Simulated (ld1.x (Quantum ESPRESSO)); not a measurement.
**A TM potential for O, from input to tests**

Aim: build the potential from the settings below, then test how well it stands in for the atom: other configurations, scattering, ghost states and the plane-wave cutoff that it needs.

Program: ld1.x (Quantum ESPRESSO) 7.5. Reference atom: PBE, scalar-relativistic, spherical and spin-unpolarised. All values are calculated.

**1. The atom and the settings**

The settings as typed:

```json
{"element": "oxygen (O, Z = 8)", "type": "norm-conserving Troullier–Martins (Kleinman–Bylander form)", "frozen core": "none", "valence charge": "8", "reference configuration": "1s2 2s2 2p4", "partial waves": "2p (bound): rc 1.05 bohr; 1s (bound): rc 0.30 bohr", "occupied shells without a wave": "2s", "local potential": "the s channel", "core correction": "not asked for"}
```

The nodes and maxima of the atom's own shells, from an earlier all-electron run, set the scale for the radii.

All-electron outer shells of the reference configuration (PBE, scalar-relativistic, ld1.x):

```json
{"shell": "1s", "level (eV)": "-514.70", "outermost node (bohr)": "–", "outermost maximum (bohr)": "0.13"}
{"shell": "2s", "level (eV)": "-23.96", "outermost node (bohr)": "0.28", "outermost maximum (bohr)": "0.87"}
{"shell": "2p", "level (eV)": "-9.03", "outermost node (bohr)": "–", "outermost maximum (bohr)": "0.82"}
```

**2. The generation run**

Contents of O.in:

```
 &input
   title='O', zed=8., rel=1, dft='PBE', iswitch=3,
   config='[He] 2s2 2p4',
   nld=2, rlderiv=1.15, eminld=-40.0, emaxld=5.0, deld=0.1
 /
 &inputp
   pseudotype=2, tm=.true., lloc=0,
   nlcc=.false.,
   file_pseudopw='O.UPF', file_wfcaegen='ae.wfc', file_wfcncgen='nc.wfc', file_beta='beta', file_chi='chi'
 /
2
2P  2  1   4.00   0.00  1.05  1.05  0.0
1S  1  0   2.00   0.00  0.30  0.30  0.0
 &test
   configts(1)='1s2 2s2 2p4'
 /
```

Command:

```sh
$ ld1.x < O.in > O.out
```

What the program wrote to O.out (without the banner and most projector matrices):

```text
     Program LD1 v.7.5
     --------------------------- All-electron run ----------------------------

     O
     scalar relativistic calculation

     atomic number is  8.00
     dft =PBE   lsd =0 sic =0 latt =0  beta=0.20 tr2=1.0E-14
     Exchange-correlation= PBE
                           (   1   4   3   4   0   0   0)
     mesh =1095 r(mesh) =  99.04343 a.u. xmin = -7.00 dx = 0.01250
     1 Ry =  13.60569312 eV, c = 137.03599908

     n l     nl                  e(Ry)          e(Ha)          e(eV)
     1 0     1S 1( 2.00)       -37.8295       -18.9148      -514.6969
     2 0     2S 1( 2.00)        -1.7611        -0.8806       -23.9616
     2 1     2P 1( 4.00)        -0.6637        -0.3319        -9.0308

     final scf error:  9.7E-15 reached in  23 iterations

     Etot =    -150.004152 Ry,     -75.002076 Ha,   -2040.910458 eV

     Ekin =     149.791567 Ry,      74.895784 Ha,    2038.018097 eV
     Encl =    -356.113718 Ry,    -178.056859 Ha,   -4845.173959 eV
     Eh   =      72.868749 Ry,      36.434374 Ha,     991.429835 eV
     Exc  =     -16.550750 Ry,      -8.275375 Ha,    -225.184431 eV

     normalization and overlap integrals

     s(1S/1S) =  1.000000  <r> =   0.1995  <r2> =    0.0538  r(max) =   0.1298
     s(2S/2S) =  1.000000  <r> =   1.1394  <r2> =    1.5805  r(max) =   0.8677
     s(2P/2P) =  1.000000  <r> =   1.2657  <r2> =    2.1375  r(max) =   0.8151

     ------------------------ End of All-electron run ------------------------

     --------------------- Generating NC pseudopotential ---------------------

      Generating local pot.: lloc=0, matching radius rcloc =   0.3000

      Wfc   2P  rcut= 1.047  Using Troullier-Martins method

     ------------------- End of pseudopotential generation -------------------

     [... the all-electron block is printed once more ...]


     Computing logarithmic derivative in   1.14950
     Computing logarithmic derivative in   1.14950
     Computing the partial wave expansion
       no projector for channel:   0
     R is outside the sphere for l=    1 j= 0.00

     ---------------------- Testing the pseudopotential ----------------------

     O
     scalar relativistic calculation

     atomic number is  8.00   valence charge is  8.00
     dft =PBE   lsd =0 sic =0 latt =0  beta=0.20 tr2=1.0E-14
     mesh =1095 r(mesh) =  99.04343 xmin = -7.00 dx = 0.01250

     n l     nl             e AE (Ry)        e PS (Ry)    De AE-PS (Ry)
     1 0     1S   1( 2.00)      -37.82952      -37.83039        0.00087
     2 0     2S   1( 2.00)       -1.76114       -1.71475       -0.04639  !
     2 1     2P   1( 4.00)       -0.66375       -0.66376        0.00001

     eps = 6.2E-15  iter = 20

     Etot =    -150.004152 Ry,     -75.002076 Ha,   -2040.910458 eV
     Etotps =  -148.749340 Ry,     -74.374670 Ha,   -2023.837870 eV

     Ekin =     132.866247 Ry,      66.433123 Ha,    1807.737376 eV
     Encl =    -336.624728 Ry,    -168.312364 Ha,   -4580.012742 eV
     Ehrt =      71.604740 Ry,      35.802370 Ha,     974.232119 eV
     Ecxc =     -16.075072 Ry,      -8.037536 Ha,    -218.712501 eV
     Epseu=      -0.520526 Ry,      -0.260263 Ha,      -7.082122 eV

     ---------------------- End of pseudopotential test ----------------------
```

Run time: 1.1 s. Hardware: 1 thread, shared host. (Generation and the later configuration tests together.)

Partial waves on a coarse radial grid (AE all-electron, PS pseudo):

| r (bohr) | 2p AE | 2p PS | 1s AE | 1s PS |
| --- | --- | --- | --- | --- |
| 0.053 | 0.0347 | 0.0164 | 1.5024 | 1.2871 |
| 0.105 | 0.1118 | 0.0631 | 1.9763 | 2.0124 |
| 0.158 | 0.2095 | 0.1375 | 1.9731 | 2.0691 |
| 0.210 | 0.3096 | 0.2304 | 1.7636 | 1.7920 |
| 0.262 | 0.4061 | 0.3348 | 1.4869 | 1.4877 |
| 0.315 | 0.4959 | 0.4443 | 1.2039 | 1.2039 |
| 0.368 | 0.5750 | 0.5482 | 0.9507 | 0.9507 |
| 0.420 | 0.6417 | 0.6381 | 0.7412 | 0.7412 |
| 0.473 | 0.6987 | 0.7131 | 0.5682 | 0.5682 |
| 0.525 | 0.7444 | 0.7690 | 0.4336 | 0.4336 |
| 0.578 | 0.7811 | 0.8086 | 0.3268 | 0.3268 |
| 0.630 | 0.8081 | 0.8330 | 0.2462 | 0.2462 |
| 0.683 | 0.8275 | 0.8465 | 0.1835 | 0.1835 |
| 0.735 | 0.8394 | 0.8519 | 0.1370 | 0.1370 |
| 0.788 | 0.8452 | 0.8520 | 0.1013 | 0.1013 |
| 0.840 | 0.8457 | 0.8486 | 0.0752 | 0.0752 |
| 0.893 | 0.8416 | 0.8425 | 0.0553 | 0.0553 |
| 0.945 | 0.8339 | 0.8341 | 0.0408 | 0.0408 |
| 0.998 | 0.8229 | 0.8229 | 0.0299 | 0.0299 |
| 1.050 | 0.8096 | 0.8096 | 0.0220 | 0.0220 |
| 1.102 | 0.7943 | 0.7943 | 0.0162 | 0.0162 |
| 1.155 | 0.7771 | 0.7771 | 0.0118 | 0.0118 |
| 1.208 | 0.7586 | 0.7586 | 0.0086 | 0.0086 |
| 1.260 | 0.7394 | 0.7394 | 0.0063 | 0.0063 |
| 1.313 | 0.7193 | 0.7193 | 0.0046 | 0.0046 |
| 1.365 | 0.6990 | 0.6990 | 0.0034 | 0.0034 |

**3. Testing the new file in other configurations**

Contents of O.test.in:

```
 &input
   title='O', zed=8., rel=1, dft='PBE', iswitch=2,
   config='[He] 2s2 2p4'
 /
 &test
   file_pseudo='O.UPF', nconf=8,
   configts(1)='1s2 2s2 2p4',
   configts(2)='1s2 2s2 2p3',
   configts(3)='1s2 2s2 2p2',
   configts(4)='1s2 2s2 2p1',
   configts(5)='1s1 2s2 2p4',
   configts(6)='1s2 2s1 2p5',
   configts(7)='1s2 2s0 2p6',
   configts(8)='1s2 2s2 2p3.5'
 /
```

Command:

```sh
$ ld1.x < O.test.in > O.test.out
```

O.test.out, the pseudopotential blocks:

```text
     ---------------------- Testing the pseudopotential ----------------------

     O
     scalar relativistic calculation

     atomic number is  8.00   valence charge is  8.00
     dft =PBE   lsd =0 sic =0 latt =0  beta=0.20 tr2=1.0E-14
     mesh =1095 r(mesh) =  99.04343 xmin = -7.00 dx = 0.01250

     n l     nl             e AE (Ry)        e PS (Ry)    De AE-PS (Ry)
     1 0     1S   1( 2.00)      -37.82952      -37.83039        0.00087
     2 0     2S   1( 2.00)       -1.76114       -1.71475       -0.04639  !
     2 1     2P   1( 4.00)       -0.66375       -0.66376        0.00001

     eps = 6.1E-15  iter = 20

     Etot =    -150.004152 Ry,     -75.002076 Ha,   -2040.910457 eV
     Etotps =  -148.749340 Ry,     -74.374670 Ha,   -2023.837870 eV

     Ekin =     132.866247 Ry,      66.433123 Ha,    1807.737376 eV
     Encl =    -336.624728 Ry,    -168.312364 Ha,   -4580.012742 eV
     Ehrt =      71.604740 Ry,      35.802370 Ha,     974.232119 eV
     Ecxc =     -16.075072 Ry,      -8.037536 Ha,    -218.712501 eV
     Epseu=      -0.520526 Ry,      -0.260263 Ha,      -7.082122 eV

     ---------------------- End of pseudopotential test ----------------------

     ---------------------- Testing the pseudopotential ----------------------

     O
     [...]
     n l     nl             e AE (Ry)        e PS (Ry)    De AE-PS (Ry)
     1 0     1S   1( 2.00)      -39.21637      -39.21013       -0.00624  !
     2 0     2S   1( 2.00)       -2.91523       -2.86307       -0.05215  !
     2 1     2P   1( 3.00)       -1.79705       -1.79515       -0.00190

     eps = 2.8E-15  iter = 17

     Etot =    -148.796508 Ry,     -74.398254 Ha,   -2024.479622 eV
     Etotps =  -147.542403 Ry,     -73.771201 Ha,   -2007.416654 eV
     dEtot_ae =       1.207644 Ry
     dEtot_ps =       1.206937 Ry,   Delta E=       0.000707 Ry

     [...]
     ---------------------- End of pseudopotential test ----------------------

     ---------------------- Testing the pseudopotential ----------------------

     O
     [...]
     n l     nl             e AE (Ry)        e PS (Ry)    De AE-PS (Ry)
     1 0     1S   1( 2.00)      -40.99356      -40.96913       -0.02443  !
     2 0     2S   1( 2.00)       -4.28836       -4.22743       -0.06093  !
     2 1     2P   1( 2.00)       -3.17823       -3.17104       -0.00720  !

     eps = 6.6E-15  iter = 22

     Etot =    -146.327963 Ry,     -73.163981 Ha,   -1990.893355 eV
     Etotps =  -145.077898 Ry,     -72.538949 Ha,   -1973.885357 eV
     dEtot_ae =       3.676189 Ry
     dEtot_ps =       3.671442 Ry,   Delta E=       0.004747 Ry

     [...]
     ---------------------- End of pseudopotential test ----------------------

     ---------------------- Testing the pseudopotential ----------------------

     O
     [...]
     n l     nl             e AE (Ry)        e PS (Ry)    De AE-PS (Ry)
     1 0     1S   1( 2.00)      -43.12985      -43.06975       -0.06009  !
     2 0     2S   1( 2.00)       -5.84242       -5.76770       -0.07471  !
     2 1     2P   1( 1.00)       -4.77428       -4.75423       -0.02005  !

     eps = 8.6E-15  iter = 23

     Etot =    -142.368669 Ry,     -71.184335 Ha,   -1937.024424 eV
     Etotps =  -141.131246 Ry,     -70.565623 Ha,   -1920.188418 eV
     dEtot_ae =       7.635483 Ry
     dEtot_ps =       7.618094 Ry,   Delta E=       0.017388 Ry

     [...]
     ---------------------- End of pseudopotential test ----------------------

     ---------------------- Testing the pseudopotential ----------------------

     O
     [...]
     n l     nl             e AE (Ry)        e PS (Ry)    De AE-PS (Ry)
     1 0     1S   1( 1.00)      -43.79134      -43.68049       -0.11085  !
     2 0     2S   1( 2.00)       -3.21695       -3.15485       -0.06209  !
     2 1     2P   1( 4.00)       -2.12477       -2.11317       -0.01160  !

     eps = 8.1E-15  iter = 19

     Etot =    -109.224828 Ry,     -54.612414 Ha,   -1486.079490 eV
     Etotps =  -108.007732 Ry,     -54.003866 Ha,   -1469.520050 eV
     dEtot_ae =      40.779324 Ry
     dEtot_ps =      40.741608 Ry,   Delta E=       0.037716 Ry

     [...]
     ---------------------- End of pseudopotential test ----------------------

     ---------------------- Testing the pseudopotential ----------------------

     O
     [...]
     n l     nl             e AE (Ry)        e PS (Ry)    De AE-PS (Ry)
     1 0     1S   1( 2.00)      -37.88243      -37.88066       -0.00177
     2 0     2S   1( 1.00)       -1.79485       -1.74420       -0.05065  !
     2 1     2P   1( 5.00)       -0.69467       -0.69140       -0.00327

     eps = 9.0E-15  iter = 21

     Etot =    -148.905333 Ry,     -74.452667 Ha,   -2025.960272 eV
     Etotps =  -147.697412 Ry,     -73.848706 Ha,   -2009.525669 eV
     dEtot_ae =       1.098818 Ry
     dEtot_ps =       1.051927 Ry,   Delta E=       0.046891 Ry

     [...]
     ---------------------- End of pseudopotential test ----------------------

     ---------------------- Testing the pseudopotential ----------------------

     O
     [...]
     n l     nl             e AE (Ry)        e PS (Ry)    De AE-PS (Ry)
     1 0     1S   1( 2.00)      -37.93225      -37.92863       -0.00362
     2 0     2S   1( 0.00)       -1.82640       -1.77175       -0.05465  !
     2 1     2P   1( 6.00)       -0.72363       -0.71731       -0.00632  !

     eps = 3.2E-15  iter = 16

     Etot =    -147.803835 Ry,     -73.901918 Ha,   -2010.973626 eV
     Etotps =  -146.643768 Ry,     -73.321884 Ha,   -1995.190109 eV
     dEtot_ae =       2.200316 Ry
     dEtot_ps =       2.105572 Ry,   Delta E=       0.094745 Ry

     [...]
     ---------------------- End of pseudopotential test ----------------------

     ---------------------- Testing the pseudopotential ----------------------

     O
     [...]
     n l     nl             e AE (Ry)        e PS (Ry)    De AE-PS (Ry)
     1 0     1S   1( 2.00)      -38.47114      -38.46951       -0.00163
     2 0     2S   1( 2.00)       -2.30727       -2.25833       -0.04894  !
     2 1     2P   1( 3.50)       -1.19639       -1.19571       -0.00068

     eps = 4.7E-15  iter = 16

     Etot =    -149.542165 Ry,     -74.771082 Ha,   -2034.624804 eV
     Etotps =  -148.287476 Ry,     -74.143738 Ha,   -2017.553893 eV
     dEtot_ae =       0.461987 Ry
     dEtot_ps =       0.461864 Ry,   Delta E=       0.000123 Ry

     [...]
     ---------------------- End of pseudopotential test ----------------------
```

Energies count from the reference configuration 1s2 2s2 2p4; the error is all-electron less pseudo.

```csv
valence configuration,charge,ΔE all-electron (eV),error AE − PS (meV)
1s2 2s2 2p3,+1,16.431,+9.6
1s2 2s2 2p2,+2,50.017,+65
1s2 2s2 2p1,+3,103.886,+237
1s1 2s2 2p4,+1,554.831,+513
1s2 2s1 2p5,0,14.950,+638
1s2 2s0 2p6,0,29.937,+1289
1s2 2s2 2p3.5,+0.5,6.286,+1.7
```

**4. Does it scatter like the atom?**

Taken from the files of the generation run. The phase is arctan(r·u′/u) with u = r·R, unwrapped, with energies in Ry. A pole is an energy at which the radial function vanishes at the test radius. The pseudo phase is shifted by a multiple of π to meet the all-electron one at the reference energy. Levels narrower than the energy grid can be missing from the poles. The last column is the largest difference on the grid between −1 and +1 Ry.

| channel | radius (bohr) | reference (Ry) | poles AE | poles PS | window around the reference with phases within 0.05 rad (Ry) | largest difference near zero (rad) |
| --- | --- | --- | --- | --- | --- | --- |
| s | 1.15 | -37.83 | 3.74 | 3.96 | below -2.4 | 0.027 |
| p | 1.15 | -0.66 | 3.38 | 3.42 | the whole range | 0.001 |

Phases (rad) along the scan:

| E (Ry) | s AE | s PS | p AE | p PS |
| --- | --- | --- | --- | --- |
| -40.00 | 1.428 | 1.428 | 1.431 | 1.431 |
| -37.60 | 1.425 | 1.425 | 1.427 | 1.427 |
| -35.20 | 1.418 | 1.418 | 1.422 | 1.422 |
| -32.80 | 1.412 | 1.412 | 1.416 | 1.416 |
| -30.40 | 1.405 | 1.405 | 1.410 | 1.410 |
| -28.00 | 1.397 | 1.397 | 1.403 | 1.403 |
| -25.60 | 1.387 | 1.388 | 1.395 | 1.395 |
| -23.20 | 1.377 | 1.377 | 1.385 | 1.385 |
| -20.80 | 1.363 | 1.364 | 1.374 | 1.374 |
| -18.40 | 1.347 | 1.347 | 1.361 | 1.361 |
| -16.00 | 1.326 | 1.326 | 1.344 | 1.344 |
| -13.60 | 1.298 | 1.298 | 1.322 | 1.322 |
| -11.20 | 1.257 | 1.257 | 1.292 | 1.292 |
| -8.80 | 1.190 | 1.191 | 1.247 | 1.247 |
| -6.40 | 1.057 | 1.060 | 1.171 | 1.171 |
| -4.00 | 0.661 | 0.677 | 0.998 | 0.999 |
| -1.60 | -0.685 | -0.640 | 0.281 | 0.281 |
| 0.80 | -1.349 | -1.332 | -1.204 | -1.203 |
| 3.20 | -1.543 | -1.533 | -1.557 | -1.554 |

**5. Cutoff and ghost test in a Bessel basis**

A separate test, outside the generator: the pseudo-atom's Hamiltonian at the reference potential is diagonalised in spherical Bessel functions j_l(qr) that vanish at 20 bohr, with q² up to the cutoff.

Even at 400 Ry an occupied level stays 1666 mRy from its reference, so no cutoffs are read. The ghost test is not conclusive.

**6. Summary of results**

| quantity | value |
| --- | --- |
| cutoffs | not determined |
| bound ghosts | not determined |
| largest miss of a reference level | 631 meV (2s) |
| largest test error (AE − PS) | +1289 meV, for 1s2 2s0 2p6 |
| largest phase difference near zero energy, channels read | 0.027 rad |

**Reading.** Already in the reference configuration the 2s level is off by 631 meV; it has no partial wave or projector of its own. The worst unpolarised test, 1s2 2s0 2p6, is off by 1289 meV on 29.9 eV; by total energies transferability rates as poor. Even at 400 Ry an occupied level stays 1666 mRy from its reference, so no cutoffs are read. Ghosts could not be judged. All of this concerns the isolated atom, not yet a solid.
